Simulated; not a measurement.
# H on a two-dimensional sheet of HfO₂ of the 1T type: a line through a two-coordinate scan, part 4 of 4

Aim: follow the energy of H on a two-dimensional sheet of HfO₂ of the 1T type (3 atoms of substrate and one adsorbate in a 1 × 1 cell) along one coordinate, height of H4 above the plane of O2, with the other held at position of H4 along the long diagonal of the hexagonal surface cell, from above O2 = 1.87 Å.

DFT PBE+D3(BJ), scalar-relativistic, plane waves, PAW. The steps go on from the part before.

## (7) Grid point (1.87 Å, 2.85 Å)

input.yaml reads:

```yaml
crystal:
  lattice:
    - [3.2429183338, 0.0, 0.0]
    - [-1.6214591669, 2.8084496594, 0.0]
    - [0.0, 0.0, 18.9470812416]
  atoms:
    - { symbol: Hf, position: [0.0, 0.0, 0.2624964002] }
    - { symbol: O, position: [0.3333333333, 0.6666666667, 0.3138784896] }
    - { symbol: O, position: [0.6666666667, 0.3333333333, 0.2111143109] }
    - { symbol: H, position: [0.6666666667, 0.3333333333, 0.4642974361], spin: 1.0 }
basis:
  ecutwfc: 420
kpoints:
  mp_grid: { grid: [9, 9, 1] }
hamiltonian:
  xc: pbe
  pseudopotentials: { kind: paw, paw: { folder: soft_1 } }
  dispersion: d3bj
scf:
  occupations: { method: gaussian, width: 0.05 }
output:
  forces: true
  eigenvalues: true
  populations: true
magnetization:
  spin_polarized: true
efield:
  axis: 3
  dipole_correction: true
  ramp_width: 0.04
```

Started as:

```console
$ dft run input.yaml --threads 1 --pin off --max-ram 3072MiB --backend cpu --events-out ev --progress --plain --runs-dir out
```

Output:

```text
Warning: RAYON_NUM_THREADS=1 ignored (pool sized by the plan → 1); use --threads N
Engine: dft, aarch64-unknown-linux-gnu
Pseudopotentials: kind: paw
Pseudopotential: Hf, paw, valence charge 26, recommended cutoff 420 eV (normal), <dir>
Pseudopotential: O, paw, valence charge 6, recommended cutoff 420 eV (normal), <dir>
Pseudopotential: H, paw, valence charge 1, recommended cutoff 420 eV (normal), <dir>
Functional definition: PBE
  parameter kappa = 0.804
  parameter beta = 0.06672455060314922
  exchange = pbe_x(kappa = kappa, mu = beta*pi^2/3)
  correlation = pbe_c(beta = beta)
Crystal: 4 atoms, lattice volume = 172.562 Å³
Basis set: ecut = 420 eV, 3435 PW (Γ), exchange–correlation on 48×48×256 points (8 copies of the dense FFT grid, shifted against one another)
Bands: 24, of which v1, the nominal top of the filled ones, is band 20 counted from 1 (19 counted from 0)
Symmetry: 6 space group operations
k-points: 12 of 81 (time reversal used)
Non-local potential: Hf, projectors of the file, l = 0: 3, l = 1: 2, l = 2: 2, l = 3: 3
Non-local potential: O, projectors of the file, l = 0: 2, l = 1: 2, l = 2: 1
Non-local potential: H, projectors of the file, l = 0: 2, l = 1: 1
PAW form: soft (Blöchl's): semilocal exchange-correlation on the pseudo side does not see the compensation charge
PAW one-centre angular grid: Hf, 590 points (default); XC on 64 Gauss nodes
PAW one-centre angular grid: O, 110 points (default); XC on 64 Gauss nodes
PAW one-centre angular grid: H, 110 points (default); XC on 64 Gauss nodes
Starting moments: Σ|m| = 1 μB on 1 of 4 sites
Initial wavefunctions: pseudopotential atomic-orbital guess
Functional: x = pbe(κ = 0.804, μ = 0.2195149727645171), c = pbe(β = 0.06672455060314922)
SCF iter   1: F=—  HF=-16879.831808 eV  |F-HF|=—  |Δ(HF+E_count)|=         —  Δρ=4.51e-2 (↑4.51e-2 ↓4.47e-2)  dr2=1.48e1  dr2_m=9.61e-3  M=1.000 μB ∫|m|=1.003 μB  β_m=1.00  ethr=3.10e-3  p=-0.000 e·Å  D=-1.96e-6 V/Å  ΔV_dip=0.00 eV  dr2_dipole=1.30e-4  V_vac-E_F(+/−)=6.23/6.23 eV  ⟨swp⟩=5.9  Hψ=2423  notcnv=0
efield: sawtooth ramp at fractional position 0.8177 (placed from the atoms, in the widest stretch of the axis that holds none; the zero of the levels goes with the place), width 0.0400; the density the first Hamiltonian is built on has a dipole p = -0.000 e·Å; the dipole correction subtracts the counter field D = -1.96e-6 V/Å, which shifts the + side's vacuum level by +0.00 eV against the − side's; the planar-averaged density in the ramp window peaks in size at 2.9e-6 e/Å³
preconditioner: auto → none  [insulator: Δε(μ)=2.225 eV  Ē_g=14.392 eV  σ=0.050 eV  W_gap=1.00  n_scr=12 (ndim 8)  ℏωp=15.7 eV  f_vac=0.638  D(μ)=0.00/eV (n_scr^D=0)  ε∞_Penn≈2.2]
SCF iter   2: F=—  HF=-16875.894352 eV  |F-HF|=—  |Δ(HF+E_count)|=    3.94e0  Δρ=1.18e-2 (↑1.18e-2 ↓1.14e-2)  dr2=5.56e-1  dr2_m=2.70e-3  M=1.000 μB ∫|m|=1.006 μB  β_m=1.00  ethr=3.10e-3  p=0.005 e·Å  D=4.95e-3 V/Å  ΔV_dip=-0.09 eV  dr2_dipole=3.70e-7  V_vac-E_F(+/−)=5.60/5.69 eV  ⟨swp⟩=3.9  Hψ=1522  notcnv=0  defer=12  κ⁻¹=1.0e0(r=1)
SCF iter   3: F=—  HF=-16875.806778 eV  |F-HF|=—  |Δ(HF+E_count)|=   8.76e-2  Δρ=7.90e-3 (↑7.90e-3 ↓7.77e-3)  dr2=2.18e-1  dr2_m=1.28e-3  M=1.000 μB ∫|m|=1.004 μB  β_m=1.00  ethr=1.43e-3  p=0.004 e·Å  D=4.68e-3 V/Å  ΔV_dip=-0.09 eV  dr2_dipole=1.32e-5  V_vac-E_F(+/−)=5.30/5.39 eV  ⟨swp⟩=2.4  Hψ=863  notcnv=0  defer=12  κ⁻¹=6.5e-3(r=2)
SCF iter   4: F=—  HF=-16875.791239 eV  |F-HF|=—  |Δ(HF+E_count)|=   1.55e-2  Δρ=2.03e-3 (↑2.02e-3 ↓2.03e-3)  dr2=1.42e-2  dr2_m=6.76e-5  M=1.000 μB ∫|m|=1.004 μB  β_m=1.00  ethr=5.58e-4  p=0.001 e·Å  D=9.00e-4 V/Å  ΔV_dip=-0.02 eV  dr2_dipole=5.97e-7  V_vac-E_F(+/−)=4.98/5.00 eV  ⟨swp⟩=2.7  Hψ=1063  notcnv=0  defer=12  κ⁻¹=2.8e-4(r=3)
SCF iter   5: F=—  HF=-16875.793152 eV  |F-HF|=—  |Δ(HF+E_count)|=   1.91e-3  Δρ=4.93e-4 (↑4.90e-4 ↓4.93e-4)  dr2=1.20e-3  dr2_m=6.65e-7  M=1.000 μB ∫|m|=1.004 μB  β_m=1.20  ethr=3.64e-5  p=-0.000 e·Å  D=-6.09e-5 V/Å  ΔV_dip=0.00 eV  dr2_dipole=1.57e-5  V_vac-E_F(+/−)=5.00/5.00 eV  ⟨swp⟩=3.2  Hψ=1142  notcnv=0  defer=12
Mixer restart at iter 5: flushing history
spin-set hold released at iteration 5 (site moments contracting): the magnetisation degrees of freedom join the quasi-Newton model from the next iteration; the mixer history was flushed
SCF iter   6: F=—  HF=-16875.793663 eV  |F-HF|=—  |Δ(HF+E_count)|=   5.11e-4  Δρ=3.01e-4 (↑3.01e-4 ↓2.95e-4)  dr2=4.23e-4  dr2_m=4.00e-8  M=1.000 μB ∫|m|=1.004 μB  β_m=1.20  ethr=3.07e-6  p=-0.002 e·Å  D=-1.78e-3 V/Å  ΔV_dip=0.03 eV  dr2_dipole=4.28e-6  V_vac-E_F(+/−)=5.01/4.97 eV  ⟨swp⟩=3.8  Hψ=1068  notcnv=0  defer=12  κ⁻¹=1.0e0(r=1)
density mixer auto → broyden: gapped, with few screened modes (density of states about μ 0.00 of a free-electron gas's, 12 screened modes)
SCF iter   7: F=—  HF=-16875.794090 eV  |F-HF|=—  |Δ(HF+E_count)|=   4.27e-4  Δρ=1.90e-4 (↑1.90e-4 ↓1.90e-4)  dr2=1.76e-4  dr2_m=2.38e-8  M=1.000 μB ∫|m|=1.004 μB  β_m=1.20  ethr=1.09e-6  p=-0.001 e·Å  D=-7.21e-4 V/Å  ΔV_dip=0.01 eV  dr2_dipole=5.79e-6  V_vac-E_F(+/−)=5.00/4.98 eV  ⟨swp⟩=2.4  Hψ=731  notcnv=0  defer=12  κ⁻¹=3.2e-1(r=2)
SCF iter   8: F=—  HF=-16875.794685 eV  |F-HF|=—  |Δ(HF+E_count)|=   5.95e-4  Δρ=6.64e-5 (↑6.34e-5 ↓6.64e-5)  dr2=1.26e-5  dr2_m=2.88e-8  M=1.000 μB ∫|m|=1.004 μB  β_m=1.20  ethr=4.50e-7  p=-0.001 e·Å  D=-1.48e-3 V/Å  ΔV_dip=0.03 eV  dr2_dipole=1.02e-8  V_vac-E_F(+/−)=5.00/4.97 eV  ⟨swp⟩=2.8  Hψ=813  notcnv=0  defer=12  κ⁻¹=6.9e-3(r=3)
SCF iter   9: F=—  HF=-16875.794993 eV  |F-HF|=—  |Δ(HF+E_count)|=   3.08e-4  Δρ=1.81e-5 (↑1.74e-5 ↓1.81e-5)  dr2=1.47e-6  dr2_m=1.21e-8  M=1.000 μB ∫|m|=1.005 μB  β_m=1.20  ethr=3.22e-8  p=-0.002 e·Å  D=-1.61e-3 V/Å  ΔV_dip=0.03 eV  dr2_dipole=3.93e-9  V_vac-E_F(+/−)=5.00/4.97 eV  ⟨swp⟩=2.7  Hψ=1049  notcnv=0  defer=12  κ⁻¹=4.0e-3(r=4)
SCF iter  10: F=—  HF=-16875.795051 eV  |F-HF|=—  |Δ(HF+E_count)|=   5.80e-5  Δρ=7.19e-6 (↑6.86e-6 ↓7.19e-6)  dr2=3.06e-7  dr2_m=5.16e-10  M=1.000 μB ∫|m|=1.005 μB  β_m=1.20  ethr=3.77e-9  p=-0.002 e·Å  D=-1.66e-3 V/Å  ΔV_dip=0.03 eV  dr2_dipole=1.30e-10  V_vac-E_F(+/−)=5.00/4.97 eV  ⟨swp⟩=2.5  Hψ=971  notcnv=0  defer=12  κ⁻¹=2.0e-4(r=5)
iter 11 met the thresholds in force, and the SCF goes on: an eigenvalue changes by 2.57 meV, over its tolerance of 0.50 meV (output.eigenvalues, Limitations)
SCF iter  11: F=-16875.795058 eV  HF=-16875.795055 eV  |F-HF|=3.53e-6  |Δ(HF+E_count)|=   3.91e-6  Δρ=2.03e-6 (↑1.93e-6 ↓2.03e-6)  dr2=1.15e-8  dr2_m=1.59e-10  M=1.000 μB ∫|m|=1.005 μB  β_m=1.20  ethr=2.56e-10  p=-0.002 e·Å  D=-1.68e-3 V/Å  ΔV_dip=0.03 eV  dr2_dipole=7.92e-12  V_vac-E_F(+/−)=5.00/4.97 eV  ⟨swp⟩=10.4  Hψ=3312  notcnv=0  κ⁻¹=1.1e-5(r=6)
iter 12 met the thresholds in force, and the SCF goes on: an eigenvalue changes by 0.56 meV, over its tolerance of 0.50 meV (output.eigenvalues, Limitations)
SCF iter  12: F=-16875.795059 eV  HF=-16875.795058 eV  |F-HF|=8.57e-7  |Δ(HF+E_count)|=   2.71e-6  Δρ=1.11e-6 (↑1.11e-6 ↓1.03e-6)  dr2=3.34e-9  dr2_m=5.58e-11  M=1.000 μB ∫|m|=1.005 μB  β_m=1.00  ethr=2.95e-11  p=-0.002 e·Å  D=-1.68e-3 V/Å  ΔV_dip=0.03 eV  dr2_dipole=4.92e-11  V_vac-E_F(+/−)=5.00/4.97 eV  ⟨swp⟩=3.6  Hψ=2094  notcnv=0
Mixer restart at iter 12: flushing history
SCF iter  13: F=-16875.795059 eV  HF=-16875.795059 eV  |F-HF|=4.04e-10  |Δ(HF+E_count)|=   8.64e-7  Δρ=3.05e-7 (↑3.05e-7 ↓2.42e-7)  dr2=3.60e-10  dr2_m=2.59e-11  M=1.000 μB ∫|m|=1.005 μB  ethr=8.56e-12  p=-0.002 e·Å  D=-1.69e-3 V/Å  ΔV_dip=0.03 eV  dr2_dipole=2.88e-11  V_vac-E_F(+/−)=5.00/4.97 eV  ⟨swp⟩=2.8  Hψ=1913  notcnv=0
SCF 1 converged in 13 iterations: F = -16875.795059 eV  dr2 = 3.60e-10
this state was not tested for a lower state beside it, because the mixer in use, unlike msr1, does not test its closes by its own steps (another_mixer; see scf.mixing.algorithm and scf.lower_state_search)
SCF converged after 13 iterations
an eigenvalue changed by more than its tolerance at an iteration that met the thresholds in force, so the SCF went on 2 times, its first undamped step at iteration 12: the last check found none over its tolerance
Magnetization: 1.0000 μB (20.0000 up, 19.0000 down)
Absolute magnetization: 1.0046 μB (∫|ρ↑−ρ↓|, with the PAW one-centre terms)
Spin contamination: 0.0001 ħ² per cell (⟨S²⟩ above its minimum at these occupations)
Per-site moments (μB) at R_I (Å): [(0.0002534837887341039, 0.8704910962710857), (0.006725384383510708, 0.8704910966316475), (0.0006434626213356911, 0.8704910962710857), (0.9104410410425055, 1.3377038126760423)]
Free energy (F): -16875.795059 eV
Harris-Foulkes:  -16875.795059 eV  (|F-HF|=4.04e-10)
Internal energy: -16875.795059 eV  (E = F + TS)
E sigma→0 (E₀):  -16875.795059 eV
Fermi energy:    -0.727929 eV
Dipole field:    D = -0.001687 V/Å  (p = -0.001609 e·Å, saw-weighted, corrected)
Work function:   Φ+ = 5.0004 eV   Φ− = 4.9684 eV
Levels:          The Fermi level and band energies are counted from a zero that moves with the ramp; work functions are not
--- Per-component energies (eV) ---
  E_band       = -659.804373
  E_kinetic    = 752.930601
  E_local      = -41362.526540  (includes V_loc(G=0)·N_el)
  E_nonlocal   = 169.439804
  E_hartree    = 20189.206486
  E_xc         = -416.973432
  E_vxc        = -446.730074  (∫ρ·V_xc dr)
  E_paw        = -8026.091078  (= ΣΔE_a)
  E_vpaw       = -151.244299  (= ΣTr[D̂ρ^β])
  E_aug_tail   = 0.000729  (compensation charges beyond the density's cutoff)
  E_efield     = 0.000001  (sawtooth field / dipole correction)
  E_vefield    = -0.087298  (∫n·V_field dr)
  E_ewald      = 11818.588219
  E_disp       = -0.369850  (pairwise vdW)
  E_smearing   = -0.000000  (= −TS)
  E_closure    = 0.000000  (closes the sum)
  Σ components = -16875.795059   (vs F -16875.795059, Δ=0.00e0)
--- Forces (eV/Å), atoms counted from 1 ---
  atom   1  Hf     0.00000000    -0.00000000     0.02458058
  atom   2  O      0.00000000     0.00000000    -0.00515132
  atom   3  O      0.00000000    -0.00000000     0.00062414
  atom   4  H     -0.00000000     0.00000000    -0.02005508
  max |Σ_I F_I| component: 1.69e-6 eV/Å
--- Band table (eV; the first three rows and the last of 24) ---
  k-point 0 ↑: bands = ["-63.7406", "-32.6124", "-32.1466", "-32.1466", "-20.7066", "-18.9939", "-13.5749", "-13.5749", "-13.5746", "-13.5375", "-13.5375", "-13.4525", "-13.4041", "-7.1899", "-7.1899", "-6.8768", "-4.5529", "-3.9163", "-3.8348", "-3.8348", "1.5297", "1.5297", "1.9789", "3.6901"]
  k-point 1 ↑: bands = ["-63.7364", "-32.5925", "-32.2480", "-32.1644", "-20.5191", "-19.0957", "-13.5720", "-13.5695", "-13.5688", "-13.5427", "-13.5384", "-13.4613", "-13.4198", "-7.1360", "-7.0383", "-6.7321", "-4.4619", "-4.2511", "-4.0085", "-3.7854", "1.5066", "1.8141", "2.3176", "3.8311"]
  k-point 2 ↑: bands = ["-63.7257", "-32.5491", "-32.4856", "-32.2091", "-20.0842", "-19.3095", "-13.5668", "-13.5575", "-13.5557", "-13.5460", "-13.5408", "-13.4813", "-13.4525", "-7.0182", "-6.6691", "-6.4366", "-5.1830", "-4.3538", "-3.9240", "-3.5615", "1.4162", "2.4613", "2.7326", "4.1526"]
  k-point 11 ↓: bands = ["-63.6996", "-32.6872", "-32.6871", "-32.4147", "-19.4065", "-19.4033", "-13.5715", "-13.5645", "-13.5645", "-13.5331", "-13.4951", "-13.4894", "-13.4894", "-6.5192", "-6.4762", "-6.4735", "-4.7189", "-4.7176", "-4.2822", "1.4554", "2.7864", "2.7877", "6.1237", "6.4022"]
--- Löwdin populations: 4 sites ---
  site symbol       q [e]    m [muB]
     0     Hf     24.5566     0.0006
     1      O      6.6642     0.0042
     2      O      6.6637     0.0007
     3      H      0.9966     0.9928
  spilling = 0.003047 (of n_electrons = 39.000000)
```

Wall time 15 s (1 thread of Arm Neoverse V2, shared host); peak memory 0.4 GiB.

This gives gap on the mesh 3.91 eV; ionisation potential 6.96 eV (top face), 6.93 eV (bottom face); electron affinity 3.04 eV (top face), 3.01 eV (bottom face).

## (8) The line in numbers

What follows sums up all 4 parts.

```
height of H4 above the plane of O2 (Å)  step  energy (eV)  slope (eV per Å)  band gap on the k-mesh (eV)  magnetic moment (μB per cell)  dipole moment (e·Å)
                                 −0.30     3         1.42             −1.71                         0.00                           0.54               −0.008
                                  0.09     4         0.96             −0.66                         0.00                           0.53                0.016
                                  0.48     5         0.75             −0.56                         0.24                           1.00                0.004
                                  0.86     –         0.48             −0.74                         1.26                           1.00               −0.024
                                  1.25     –         0.23             −0.53                         2.16                           1.00               −0.029
                                  1.65     –         0.07             −0.25                         2.83                           1.00               −0.021
                                  2.15     6       0.0025             −0.05                         3.42                           1.00               −0.009
                                  2.85     7         0.00              0.02                         3.91                           1.00               −0.002
```

Energies count from the lowest point of the line. Rows without a step come from runs not printed here or follow by symmetry. Slopes come from the forces (and the stress, where the cell changes), not from differences of energies.

What this shows: The lowest point computed is at the end of the line, 2.85 Å, but the slope there points inward, so the minimum lies between it and the next point. The highest point computed, at −0.30 Å, lies 1.42 eV above the lowest. The gap on the mesh reads zero on part of the line; semilocal functionals close small gaps early. This is one cut through a surface in two coordinates; the map's lowest point lies off it. Between some neighbouring points the energy changes steeply, from close contacts of the rigid frames or a change of state; the map doesn't tell which. The host is rigid and the atom is kept to this plane, so wells and barriers of the map are not those of diffusion. The gap on the mesh closes on part of the grid. Spin-orbit coupling is left out, which matters for the bands of Hf.
